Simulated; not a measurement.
Predict the output of the script below (unnamed code through its Python package).

The script, `c2h7osi_spin.py`:
```python
# -*- coding: utf-8 -*-
"""Gap between spin states of C2H7OSi at one geometry."""

import logging
import sys

import dft as az

logging.basicConfig(stream=sys.stdout, format="%(name)s: %(message)s")
log = logging.getLogger("run")
log.setLevel(logging.INFO)

BASIS_SET = "def2-TZVP"
FUNCTIONAL = "HF"


def main():
    geometry_ang = [
        ("C", (-1.5356, 1.4538, -0.7099)),
        ("Si", (-0.6501, 0.3091, 0.2568)),
        ("O", (0.6717, -0.2264, -0.56)),
        ("C", (1.6159, -1.1588, 0.1008)),
        ("H", (-1.2268, 1.7582, -1.7242)),
        ("H", (-2.4878, 1.9464, -0.319)),
        ("H", (-0.1958, 0.9408, 1.5342)),
        ("H", (-1.4625, -0.8348, 0.5779)),
        ("H", (1.968, -0.739, 1.0697)),
        ("H", (1.0062, -2.0992, 0.3409)),
        ("H", (2.3623, -1.4072, -0.5465)),
    ]
    c2h7osi = az.Crystal.molecule()
    for symbol, xyz in geometry_ang:
        c2h7osi = c2h7osi.atom(symbol, xyz)

    job = (
        c2h7osi.calculation()
        .basis(gaussian=BASIS_SET)
        .functional(FUNCTIONAL)
    )
    found = {}
    for unpaired in [1, 3]:
        summary = job.spin("collinear", total=unpaired).run().report
        s = unpaired / 2
        found[unpaired] = summary["free_energy_ev"]
        log.info(f"2S+1 = {unpaired + 1}: E = {found[unpaired]:.5f} eV, <S^2> = {abs(summary['mean_field']['state']['spin_squared']):.3f} (pure state {s * (s + 1):.2f})")
    lowest = min(found, key=found.get)
    for unpaired, e in found.items():
        log.info(f"multiplicity {unpaired + 1}: {(e - found[lowest]):.3f} eV above the lowest")


if __name__ == "__main__":
    main()
```

```console
$ python c2h7osi_spin.py
run: 2S+1 = 2: E = -12072.52754 eV, <S^2> = 0.761 (pure state 0.75)
run: 2S+1 = 4: E = -12065.36607 eV, <S^2> = 3.770 (pure state 3.75)
run: multiplicity 2: 0.000 eV above the lowest
run: multiplicity 4: 7.161 eV above the lowest
```

In order: multiplicity 2 (+0.00 eV) and multiplicity 4 (+7.16 eV), all at the one geometry.

Total energies depend on the basis set; only differences at equal settings carry meaning. The geometry is a force-field or estimated start, not a minimum of this method, and the basis set is short of its limit. All parts are taken at fixed geometry, without zero-point energy. The run takes the species as open-shell (spin multiplicity 2), which needn't be its ground state. Hartree-Fock leaves correlation out, so it favours high-spin states too much. Hardware and time: 45 s on 1 thread of Arm Neoverse V1, on a shared host, peak memory 0.61 GiB.
